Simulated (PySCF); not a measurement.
# CrH4O4+: ligand-field states

Wanted: ligand-field states for CrH4O4+.

Computed with PySCF 2.14.0 and routines of our own; the level stands in each step. Atoms count from 0.

## Step 1: The starting structure

9 atoms, charge 1, states of the metal's open shell are computed; geometry from: model geometry, bond lengths from ionic radii.

## Step 2: Ligand-field states: state-averaged CASSCF

Job settings and geometry (Å):

```
{"job": {"kind": "lf", "basis": {"metal": "x2c-TZVPall", "ligand": "x2c-SVPall"}, "nevpt": true}, "charge": 1, "metal": "Cr", "open_shell": "d1"}
Cr     0.000000     0.000000     0.000000
O      0.981495     0.981495     0.981496
H      0.727579     1.858950     1.293265
O     -0.981495    -0.981495     0.981496
H     -0.727579    -1.858950     1.293265
O     -0.981495     0.981495    -0.981496
H     -1.858950     0.727579    -1.293265
O      0.981495    -0.981495    -0.981496
H      1.858950    -0.727579    -1.293265
```

Level: state-averaged CASSCF of the metal d shell, SC-NEVPT2 on the averaged canonical orbitals, state-interaction spin-orbit coupling.

The run is started by

```
$ OMP_NUM_THREADS=1 python lf_run.py task.json out
```

One launch serves the whole session: the jobs run in the order shown.

Output:

```text
basis functions 124, electrons 59, active (1e, 5o)
stage 1: DIIS on the effective Fock matrix, level shift 0.30
cycle   1  E = -1350.6618084263  dE = -1.351e+03  max|g| = 3.945e-01
cycle   2  E = -1350.7024232803  dE = -4.061e-02  max|g| = 5.132e-01
cycle   3  E = -1347.9552287295  dE =  2.747e+00  max|g| = 1.393e+00
cycle   4  E = -1348.8904059225  dE = -9.352e-01  max|g| = 6.922e-01
cycle   5  E = -1342.7009523410  dE =  6.189e+00  max|g| = 4.020e+00
cycle   6  E = -1348.9632806490  dE = -6.262e+00  max|g| = 7.370e-01
cycle   7  E = -1344.7120253934  dE =  4.251e+00  max|g| = 3.334e+00
cycle   8  E = -1347.0246062943  dE = -2.313e+00  max|g| = 2.471e+00
cycle   9  E = -1345.4555762021  dE =  1.569e+00  max|g| = 3.555e+00
cycle  10  E = -1346.9654271162  dE = -1.510e+00  max|g| = 2.175e+00
cycle  11  E = -1346.7175536932  dE =  2.479e-01  max|g| = 2.719e+00
cycle  12  E = -1345.9277006496  dE =  7.899e-01  max|g| = 3.663e+00
cycle  13  E = -1345.5717915555  dE =  3.559e-01  max|g| = 3.810e+00
cycle  14  E = -1345.6944396360  dE = -1.226e-01  max|g| = 3.773e+00
cycle  15  E = -1346.1849994494  dE = -4.906e-01  max|g| = 3.525e+00
stage 2: quasi-Newton rotations from the point of smallest gradient
cycle  17  E = -1350.7902527273  dE = -1.284e-01  max|g| = 3.247e-01
cycle  18  E = -1350.8873152265  dE = -9.706e-02  max|g| = 1.635e-01
cycle  19  E = -1350.9002977878  dE = -1.298e-02  max|g| = 1.024e-01
cycle  20  E = -1350.9115761802  dE = -1.128e-02  max|g| = 1.224e-02
cycle  21  E = -1350.9118485369  dE = -2.724e-04  max|g| = 9.582e-03
cycle  22  E = -1350.9120348223  dE = -1.863e-04  max|g| = 4.722e-03
cycle  23  E = -1350.9120469494  dE = -1.213e-05  max|g| = 1.528e-03
cycle  24  E = -1350.9120502247  dE = -3.275e-06  max|g| = 7.011e-04
cycle  25  E = -1350.9120510139  dE = -7.892e-07  max|g| = 3.964e-04
cycle  26  E = -1350.9120511859  dE = -1.719e-07  max|g| = 1.274e-04
cycle  27  E = -1350.9120512096  dE = -2.373e-08  max|g| = 8.576e-05
cycle  28  E = -1350.9120512164  dE = -6.783e-09  max|g| = 3.444e-05
cycle  29  E = -1350.9120512175  dE = -1.087e-09  max|g| = 7.394e-06
converged average energy = -1350.9120512175

 mult deg   label        CASSCF/cm-1   NEVPT2/cm-1
   2   1   2B                  0.0           0.0
   2   1   2A               6199.7       10398.8
   2   2   2E              18340.9       21340.0
   2   1   2B              19832.1       23636.7

spin-orbit levels / cm-1
      0.00  x2  2B 1.00
  10394.96  x2  2A 1.00
  21290.65  x2  2E 1.00
  21403.36  x2  2E 1.00
  23646.45  x2  2B 1.00
```

Wall time 5 s (1 thread of Arm Neoverse V2, shared host); peak memory 0.29 GiB.

Warnings kept with the result: strongly covalent, metal-shell active space is small for this complex.

Key values:

```
             quantity     value
spin-orbit constant ζ  218 cm⁻¹
```

Powder susceptibility:

```csv
T (K),χT (cm³ K/mol),μ(eff)
2,0.365,1.71
5,0.365,1.71
10,0.365,1.71
20,0.365,1.71
30,0.365,1.71
50,0.366,1.71
75,0.366,1.71
100,0.367,1.71
150,0.368,1.72
200,0.369,1.72
250,0.370,1.72
300,0.371,1.72
```

## Step 3: Ligand-field states: state-averaged CASSCF (bond length × 0.92)

Job settings and geometry (Å):

```
{"job": {"kind": "lf", "basis": {"metal": "x2c-TZVPall", "ligand": "x2c-SVPall"}, "nevpt": true, "reuse": true}, "charge": 1, "metal": "Cr", "open_shell": "d1"}
Cr     0.000000     0.000000     0.000000
O      0.902976     0.902976     0.902976
H      0.649059     1.780430     1.214745
O     -0.902976    -0.902976     0.902976
H     -0.649059    -1.780430     1.214745
O     -0.902976     0.902976    -0.902976
H     -1.780430     0.649059    -1.214745
O      0.902976    -0.902976    -0.902976
H      1.780430    -0.649059    -1.214745
```

Level: state-averaged CASSCF of the metal d shell, SC-NEVPT2 on the averaged canonical orbitals, state-interaction spin-orbit coupling.

Output:

```text
basis functions 124, electrons 59, active (1e, 5o)
start from the orbitals of the previous structure
stage 1: DIIS on the effective Fock matrix, level shift 0.30
cycle   1  E = -1345.8995791413  dE = -1.346e+03  max|g| = 5.934e+00
cycle   2  E = -1347.4148613625  dE = -1.515e+00  max|g| = 1.863e+00
cycle   3  E = -1347.8402670522  dE = -4.254e-01  max|g| = 1.417e+00
cycle   4  E = -1350.4290572777  dE = -2.589e+00  max|g| = 6.159e-01
cycle   5  E = -1350.7542352689  dE = -3.252e-01  max|g| = 4.695e-01
cycle   6  E = -1350.8020874147  dE = -4.785e-02  max|g| = 3.203e-01
cycle   7  E = -1350.8381629179  dE = -3.608e-02  max|g| = 2.164e-01
cycle   8  E = -1350.8602192155  dE = -2.206e-02  max|g| = 9.258e-02
cycle   9  E = -1350.8647858484  dE = -4.567e-03  max|g| = 1.778e-02
cycle  10  E = -1350.8654294429  dE = -6.436e-04  max|g| = 1.006e-02
cycle  11  E = -1350.8655621566  dE = -1.327e-04  max|g| = 9.849e-03
cycle  12  E = -1350.8656045118  dE = -4.236e-05  max|g| = 6.471e-03
cycle  13  E = -1350.8656225049  dE = -1.799e-05  max|g| = 4.106e-03
cycle  14  E = -1350.8656296817  dE = -7.177e-06  max|g| = 2.178e-03
cycle  15  E = -1350.8656317719  dE = -2.090e-06  max|g| = 1.262e-03
cycle  16  E = -1350.8656325035  dE = -7.316e-07  max|g| = 7.352e-04
cycle  17  E = -1350.8656328342  dE = -3.307e-07  max|g| = 5.494e-04
cycle  18  E = -1350.8656329438  dE = -1.097e-07  max|g| = 3.439e-04
cycle  19  E = -1350.8656329902  dE = -4.638e-08  max|g| = 2.342e-04
cycle  20  E = -1350.8656330075  dE = -1.731e-08  max|g| = 1.762e-04
cycle  21  E = -1350.8656330195  dE = -1.195e-08  max|g| = 1.163e-04
cycle  22  E = -1350.8656330272  dE = -7.687e-09  max|g| = 9.394e-05
cycle  23  E = -1350.8656330314  dE = -4.217e-09  max|g| = 7.191e-05
cycle  24  E = -1350.8656330333  dE = -1.912e-09  max|g| = 5.782e-05
cycle  25  E = -1350.8656330343  dE = -9.820e-10  max|g| = 4.907e-05
cycle  26  E = -1350.8656330350  dE = -7.315e-10  max|g| = 4.308e-05
cycle  27  E = -1350.8656330356  dE = -5.741e-10  max|g| = 3.847e-05
cycle  28  E = -1350.8656330362  dE = -6.182e-10  max|g| = 2.863e-05
cycle  29  E = -1350.8656330366  dE = -4.031e-10  max|g| = 2.340e-05
cycle  30  E = -1350.8656330368  dE = -2.576e-10  max|g| = 2.044e-05
cycle  31  E = -1350.8656330370  dE = -1.739e-10  max|g| = 1.649e-05
cycle  32  E = -1350.8656330371  dE = -1.212e-10  max|g| = 1.372e-05
cycle  33  E = -1350.8656330372  dE = -5.389e-11  max|g| = 1.088e-05
cycle  34  E = -1350.8656330372  dE = -2.410e-11  max|g| = 8.959e-06
converged average energy = -1350.8656330372

 mult deg   label        CASSCF/cm-1   NEVPT2/cm-1
   2   1   2B                  0.0           0.0
   2   1   2A               7958.4       11295.9
   2   2   2E              24374.4       25658.8
   2   1   2B              26409.3       28780.1

spin-orbit levels / cm-1
      0.00  x2  2B 1.00
  11293.29  x2  2A 1.00
  25639.46  x2  2E 1.00
  25690.80  x2  2E 1.00
  28785.92  x2  2B 1.00
```

It took 4.6 s on 1 thread of Arm Neoverse V2, shared host; peak memory 0.3 GiB.

Warnings kept with the result: strongly covalent, metal-shell active space is small for this complex.

In short:

| quantity | value |
| --- | --- |
| spin-orbit constant ζ | 202 cm⁻¹ |

Powder susceptibility:

```csv
T (K),χT (cm³ K/mol),μ(eff)
2,0.367,1.71
20,0.368,1.72
100,0.369,1.72
300,0.372,1.73
```

## Step 4: Ligand-field states: state-averaged CASSCF (bond length × 0.96)

Job settings and geometry (Å):

```
{"job": {"kind": "lf", "basis": {"metal": "x2c-TZVPall", "ligand": "x2c-SVPall"}, "nevpt": true, "reuse": true}, "charge": 1, "metal": "Cr", "open_shell": "d1"}
Cr     0.000000     0.000000     0.000000
O      0.942236     0.942236     0.942236
H      0.688319     1.819690     1.254005
O     -0.942236    -0.942236     0.942236
H     -0.688319    -1.819690     1.254005
O     -0.942236     0.942236    -0.942236
H     -1.819690     0.688319    -1.254005
O      0.942236    -0.942236    -0.942236
H      1.819690    -0.688319    -1.254005
```

Level: state-averaged CASSCF of the metal d shell, SC-NEVPT2 on the averaged canonical orbitals, state-interaction spin-orbit coupling.

Output:

```text
basis functions 124, electrons 59, active (1e, 5o)
start from the orbitals of the previous structure
stage 1: DIIS on the effective Fock matrix, level shift 0.30
cycle   1  E = -1349.3318237187  dE = -1.349e+03  max|g| = 4.257e+00
cycle   2  E = -1350.8491204990  dE = -1.517e+00  max|g| = 3.554e-01
cycle   3  E = -1350.8640959157  dE = -1.498e-02  max|g| = 3.196e-01
cycle   4  E = -1350.8935318652  dE = -2.944e-02  max|g| = 1.645e-01
cycle   5  E = -1350.9025217327  dE = -8.990e-03  max|g| = 1.194e-01
cycle   6  E = -1350.9088241025  dE = -6.302e-03  max|g| = 4.357e-02
cycle   7  E = -1350.9093280625  dE = -5.040e-04  max|g| = 2.755e-02
cycle   8  E = -1350.9095737213  dE = -2.457e-04  max|g| = 1.901e-02
cycle   9  E = -1350.9096952899  dE = -1.216e-04  max|g| = 9.991e-03
cycle  10  E = -1350.9097278618  dE = -3.257e-05  max|g| = 4.459e-03
cycle  11  E = -1350.9097344176  dE = -6.556e-06  max|g| = 2.394e-03
cycle  12  E = -1350.9097359849  dE = -1.567e-06  max|g| = 1.725e-03
cycle  13  E = -1350.9097358371  dE =  1.478e-07  max|g| = 1.616e-03
cycle  14  E = -1350.9097355577  dE =  2.794e-07  max|g| = 1.717e-03
cycle  15  E = -1350.9097351600  dE =  3.977e-07  max|g| = 2.031e-03
cycle  16  E = -1350.9097341654  dE =  9.946e-07  max|g| = 2.527e-03
cycle  17  E = -1350.9097323394  dE =  1.826e-06  max|g| = 3.174e-03
cycle  18  E = -1350.9097292530  dE =  3.086e-06  max|g| = 4.007e-03
cycle  19  E = -1350.9097236457  dE =  5.607e-06  max|g| = 5.110e-03
cycle  20  E = -1350.9097138261  dE =  9.820e-06  max|g| = 6.525e-03
cycle  21  E = -1350.9096960556  dE =  1.777e-05  max|g| = 8.189e-03
cycle  22  E = -1350.9096658653  dE =  3.019e-05  max|g| = 9.976e-03
cycle  23  E = -1350.9096081089  dE =  5.776e-05  max|g| = 1.263e-02
cycle  24  E = -1350.9094988425  dE =  1.093e-04  max|g| = 1.603e-02
cycle  25  E = -1350.9092875801  dE =  2.113e-04  max|g| = 2.289e-02
cycle  26  E = -1350.9088713826  dE =  4.162e-04  max|g| = 3.388e-02
stage 2: quasi-Newton rotations from the point of smallest gradient
cycle  29  E = -1350.9097369482  dE = -1.111e-06  max|g| = 9.134e-04
cycle  30  E = -1350.9097373718  dE = -4.236e-07  max|g| = 3.012e-04
cycle  31  E = -1350.9097374570  dE = -8.521e-08  max|g| = 1.049e-04
cycle  32  E = -1350.9097374716  dE = -1.454e-08  max|g| = 3.352e-05
cycle  33  E = -1350.9097374735  dE = -1.898e-09  max|g| = 1.247e-05
cycle  34  E = -1350.9097374738  dE = -3.479e-10  max|g| = 7.096e-06
converged average energy = -1350.9097374738

 mult deg   label        CASSCF/cm-1   NEVPT2/cm-1
   2   1   2B                  0.0           0.0
   2   1   2A               7064.2       10761.8
   2   2   2E              21061.8       23183.8
   2   1   2B              22765.2       25830.0

spin-orbit levels / cm-1
      0.00  x2  2B 1.00
  10758.61  x2  2A 1.00
  23146.38  x2  2E 1.00
  23234.78  x2  2E 1.00
  25837.65  x2  2B 1.00
```

Wall time 4.5 s (1 thread of Arm Neoverse V2, shared host); peak memory 0.29 GiB.

Warnings kept with the result: strongly covalent, metal-shell active space is small for this complex.

Key values:

```csv
quantity,value
spin-orbit constant ζ,212 cm⁻¹
```

Powder susceptibility:

```csv
T (K),χT (cm³ K/mol),μ(eff)
2,0.366,1.71
20,0.366,1.71
100,0.368,1.72
300,0.372,1.72
```

## Step 5: Ligand-field states: state-averaged CASSCF (bond length × 1.04)

Job settings and geometry (Å):

```
{"job": {"kind": "lf", "basis": {"metal": "x2c-TZVPall", "ligand": "x2c-SVPall"}, "nevpt": true, "reuse": true}, "charge": 1, "metal": "Cr", "open_shell": "d1"}
Cr     0.000000     0.000000     0.000000
O      1.020755     1.020755     1.020756
H      0.766839     1.898210     1.332525
O     -1.020755    -1.020755     1.020756
H     -0.766839    -1.898210     1.332525
O     -1.020755     1.020755    -1.020756
H     -1.898210     0.766839    -1.332525
O      1.020755    -1.020755    -1.020756
H      1.898210    -0.766839    -1.332525
```

Method: state-averaged CASSCF of the metal d shell, SC-NEVPT2 on the averaged canonical orbitals, state-interaction spin-orbit coupling.

Output:

```text
basis functions 124, electrons 59, active (1e, 5o)
start from the orbitals of the previous structure
stage 1: DIIS on the effective Fock matrix, level shift 0.30
cycle   1  E = -1347.3218542361  dE = -1.347e+03  max|g| = 6.158e+00
cycle   2  E = -1350.7352522605  dE = -3.413e+00  max|g| = 3.804e-01
cycle   3  E = -1350.8332457950  dE = -9.799e-02  max|g| = 2.539e-01
cycle   4  E = -1348.9201871682  dE =  1.913e+00  max|g| = 1.610e+00
cycle   5  E = -1347.7121245268  dE =  1.208e+00  max|g| = 2.150e+00
cycle   6  E = -1346.0420712675  dE =  1.670e+00  max|g| = 2.147e+00
cycle   7  E = -1344.1134416549  dE =  1.929e+00  max|g| = 3.014e+00
cycle   8  E = -1341.4426956568  dE =  2.671e+00  max|g| = 5.431e+00
cycle   9  E = -1338.8126791368  dE =  2.630e+00  max|g| = 5.587e+00
cycle  10  E = -1337.2860974813  dE =  1.527e+00  max|g| = 4.149e+00
cycle  11  E = -1336.5920424218  dE =  6.941e-01  max|g| = 4.254e+00
cycle  12  E = -1336.4441471240  dE =  1.479e-01  max|g| = 4.335e+00
cycle  13  E = -1336.4851228039  dE = -4.098e-02  max|g| = 4.314e+00
cycle  14  E = -1340.3862197377  dE = -3.901e+00  max|g| = 3.370e+00
cycle  15  E = -1341.5080610041  dE = -1.122e+00  max|g| = 3.487e+00
stage 2: quasi-Newton rotations from the point of smallest gradient
cycle  18  E = -1350.8771697605  dE = -4.392e-02  max|g| = 7.322e-02
cycle  19  E = -1350.8854005629  dE = -8.231e-03  max|g| = 9.598e-03
cycle  20  E = -1350.8857018370  dE = -3.013e-04  max|g| = 3.623e-03
cycle  21  E = -1350.8857491136  dE = -4.728e-05  max|g| = 1.712e-03
cycle  22  E = -1350.8857619634  dE = -1.285e-05  max|g| = 1.189e-03
cycle  23  E = -1350.8857656703  dE = -3.707e-06  max|g| = 4.843e-04
cycle  24  E = -1350.8857664147  dE = -7.444e-07  max|g| = 1.692e-04
cycle  25  E = -1350.8857665018  dE = -8.718e-08  max|g| = 4.434e-05
cycle  26  E = -1350.8857665081  dE = -6.263e-09  max|g| = 2.354e-05
cycle  27  E = -1350.8857665111  dE = -3.040e-09  max|g| = 7.158e-06
converged average energy = -1350.8857665111

 mult deg   label        CASSCF/cm-1   NEVPT2/cm-1
   2   1   2B                  0.0           0.0
   2   1   2A               5236.8        9987.4
   2   2   2E              16040.2       20012.4
   2   1   2B              17448.9       22034.0

spin-orbit levels / cm-1
      0.00  x2  2B 1.00
   9983.10  x2  2A 1.00
  19955.62  x2  2E 1.00
  20083.25  x2  2E 1.00
  22045.48  x2  2B 1.00
```

Wall time 3.9 s (1 thread of Arm Neoverse V2, shared host); peak memory 0.29 GiB.

Warnings kept with the result: strongly covalent, metal-shell active space is small for this complex.

In short:

| quantity | value |
| --- | --- |
| spin-orbit constant ζ | 221 cm⁻¹ |

Powder susceptibility:

```csv
T (K),χT (cm³ K/mol),μ(eff)
2,0.364,1.71
20,0.364,1.71
100,0.366,1.71
300,0.371,1.72
```

## Step 6: Ligand-field states: state-averaged CASSCF (bond length × 1.08)

Job settings and geometry (Å):

```
{"job": {"kind": "lf", "basis": {"metal": "x2c-TZVPall", "ligand": "x2c-SVPall"}, "nevpt": true, "reuse": true}, "charge": 1, "metal": "Cr", "open_shell": "d1"}
Cr     0.000000     0.000000     0.000000
O      1.060015     1.060015     1.060015
H      0.806099     1.937469     1.371785
O     -1.060015    -1.060015     1.060015
H     -0.806099    -1.937469     1.371785
O     -1.060015     1.060015    -1.060015
H     -1.937469     0.806099    -1.371785
O      1.060015    -1.060015    -1.060015
H      1.937469    -0.806099    -1.371785
```

Method: state-averaged CASSCF of the metal d shell, SC-NEVPT2 on the averaged canonical orbitals, state-interaction spin-orbit coupling.

Output:

```text
basis functions 124, electrons 59, active (1e, 5o)
start from the orbitals of the previous structure
stage 1: DIIS on the effective Fock matrix, level shift 0.30
cycle   1  E = -1350.2059417073  dE = -1.350e+03  max|g| = 2.419e+00
cycle   2  E = -1350.8129670098  dE = -6.070e-01  max|g| = 2.193e-01
cycle   3  E = -1350.8342259132  dE = -2.126e-02  max|g| = 9.033e-02
cycle   4  E = -1350.7809315167  dE =  5.329e-02  max|g| = 3.137e-01
cycle   5  E = -1350.7789316031  dE =  2.000e-03  max|g| = 3.060e-01
cycle   6  E = -1350.7822443322  dE = -3.313e-03  max|g| = 2.779e-01
cycle   7  E = -1350.7782776828  dE =  3.967e-03  max|g| = 2.683e-01
cycle   8  E = -1350.7601513967  dE =  1.813e-02  max|g| = 2.604e-01
cycle   9  E = -1350.7158584919  dE =  4.429e-02  max|g| = 2.272e-01
cycle  10  E = -1350.5699235851  dE =  1.459e-01  max|g| = 5.125e-01
cycle  11  E = -1350.1907686095  dE =  3.792e-01  max|g| = 9.144e-01
cycle  12  E = -1349.1550854060  dE =  1.036e+00  max|g| = 1.805e+00
cycle  13  E = -1346.8356977253  dE =  2.319e+00  max|g| = 2.579e+00
cycle  14  E = -1344.2216918585  dE =  2.614e+00  max|g| = 3.505e+00
cycle  15  E = -1341.9584694844  dE =  2.263e+00  max|g| = 4.479e+00
stage 2: quasi-Newton rotations from the point of smallest gradient
cycle  18  E = -1350.8392346780  dE = -5.009e-03  max|g| = 3.384e-02
cycle  19  E = -1350.8409169403  dE = -1.682e-03  max|g| = 7.155e-03
cycle  20  E = -1350.8410107107  dE = -9.377e-05  max|g| = 3.655e-03
cycle  21  E = -1350.8410596037  dE = -4.889e-05  max|g| = 2.795e-03
cycle  22  E = -1350.8410766763  dE = -1.707e-05  max|g| = 1.707e-03
cycle  23  E = -1350.8410842675  dE = -7.591e-06  max|g| = 7.254e-04
cycle  24  E = -1350.8410856572  dE = -1.390e-06  max|g| = 3.222e-04
cycle  25  E = -1350.8410859724  dE = -3.152e-07  max|g| = 1.886e-04
cycle  26  E = -1350.8410860591  dE = -8.667e-08  max|g| = 9.266e-05
cycle  27  E = -1350.8410860810  dE = -2.196e-08  max|g| = 5.748e-05
cycle  28  E = -1350.8410860878  dE = -6.775e-09  max|g| = 3.193e-05
cycle  29  E = -1350.8410860897  dE = -1.847e-09  max|g| = 1.419e-05
cycle  30  E = -1350.8410860903  dE = -6.235e-10  max|g| = 4.509e-06
converged average energy = -1350.8410860903

 mult deg   label        CASSCF/cm-1   NEVPT2/cm-1
   2   1   2B                  0.0           0.0
   2   1   2A               4067.7        9210.4
   2   2   2E              13995.1       19059.7
   2   1   2B              15480.8       20810.7

spin-orbit levels / cm-1
      0.00  x2  2B 1.00
   9206.19  x2  2A 1.00
  18998.69  x2  2E 1.00
  19133.98  x2  2E 1.00
  20823.72  x2  2B 1.00
```

Run time: 4.2 s. Hardware: 1 thread of Arm Neoverse V2, shared host; peak memory 0.29 GiB.

Warnings kept with the result: strongly covalent, metal-shell active space is small for this complex.

In short:

```
             quantity     value
spin-orbit constant ζ  221 cm⁻¹
```

Powder susceptibility:

| T (K) | χT (cm³ K/mol) | μ(eff) |
| --- | --- | --- |
| 2 | 0.363 | 1.70 |
| 20 | 0.363 | 1.71 |
| 100 | 0.366 | 1.71 |
| 300 | 0.371 | 1.72 |

## Step 7: The runs side by side

From the NEVPT2 states (cm⁻¹; the spread is that of the fitted one-electron ligand-field levels):

| step | setting | ground state | next state | orbital spread | ζ | μ(eff), 300 K |
| --- | --- | --- | --- | --- | --- | --- |
| 2 | as given | 2B | 2A at 10399 | 23637 | 218 | 1.72 |
| 3 | bond length × 0.92 | 2B | 2A at 11296 | 28780 | 202 | 1.73 |
| 4 | bond length × 0.96 | 2B | 2A at 10762 | 25830 | 212 | 1.72 |
| 5 | bond length × 1.04 | 2B | 2A at 9987 | 22034 | 221 | 1.72 |
| 6 | bond length × 1.08 | 2B | 2A at 9210 | 20811 | 221 | 1.72 |

## Step 8: What came out

| quantity | value |
| --- | --- |
| spin-orbit constant ζ (step 2, state-averaged CASSCF) | 218 cm⁻¹ |
| ground multiplicity, μ(eff) at 300 K (step 2, 4 donors at 1.70 Å) | 2, 1.72 μB |
| ground multiplicity, μ(eff) at 300 K (step 3, 4 donors at 1.56 Å) | 2, 1.73 μB |
| ground multiplicity, μ(eff) at 300 K (step 4, 4 donors at 1.63 Å) | 2, 1.72 μB |
| ground multiplicity, μ(eff) at 300 K (step 5, 4 donors at 1.77 Å) | 2, 1.72 μB |
| ground multiplicity, μ(eff) at 300 K (step 6, 4 donors at 1.84 Å) | 2, 1.72 μB |

In words: In step 2, χT goes from 0.36 at 2 K to 0.37 cm³ K/mol at 300 K: nearly flat, so one level governs the whole range. In step 3 ζ is 56 % of the free ion's 360 cm⁻¹: an effective value, diluted by mixing with the ligands. The spread of the ligand-field levels runs from 20811 cm⁻¹ (bond length × 1.08) to 28780 cm⁻¹ (bond length × 0.92); μ(eff) at 300 K: 1.72 to 1.73 μB. The bonding is strongly covalent, and an active space of the metal's shell alone is small for it, so these values are rough.
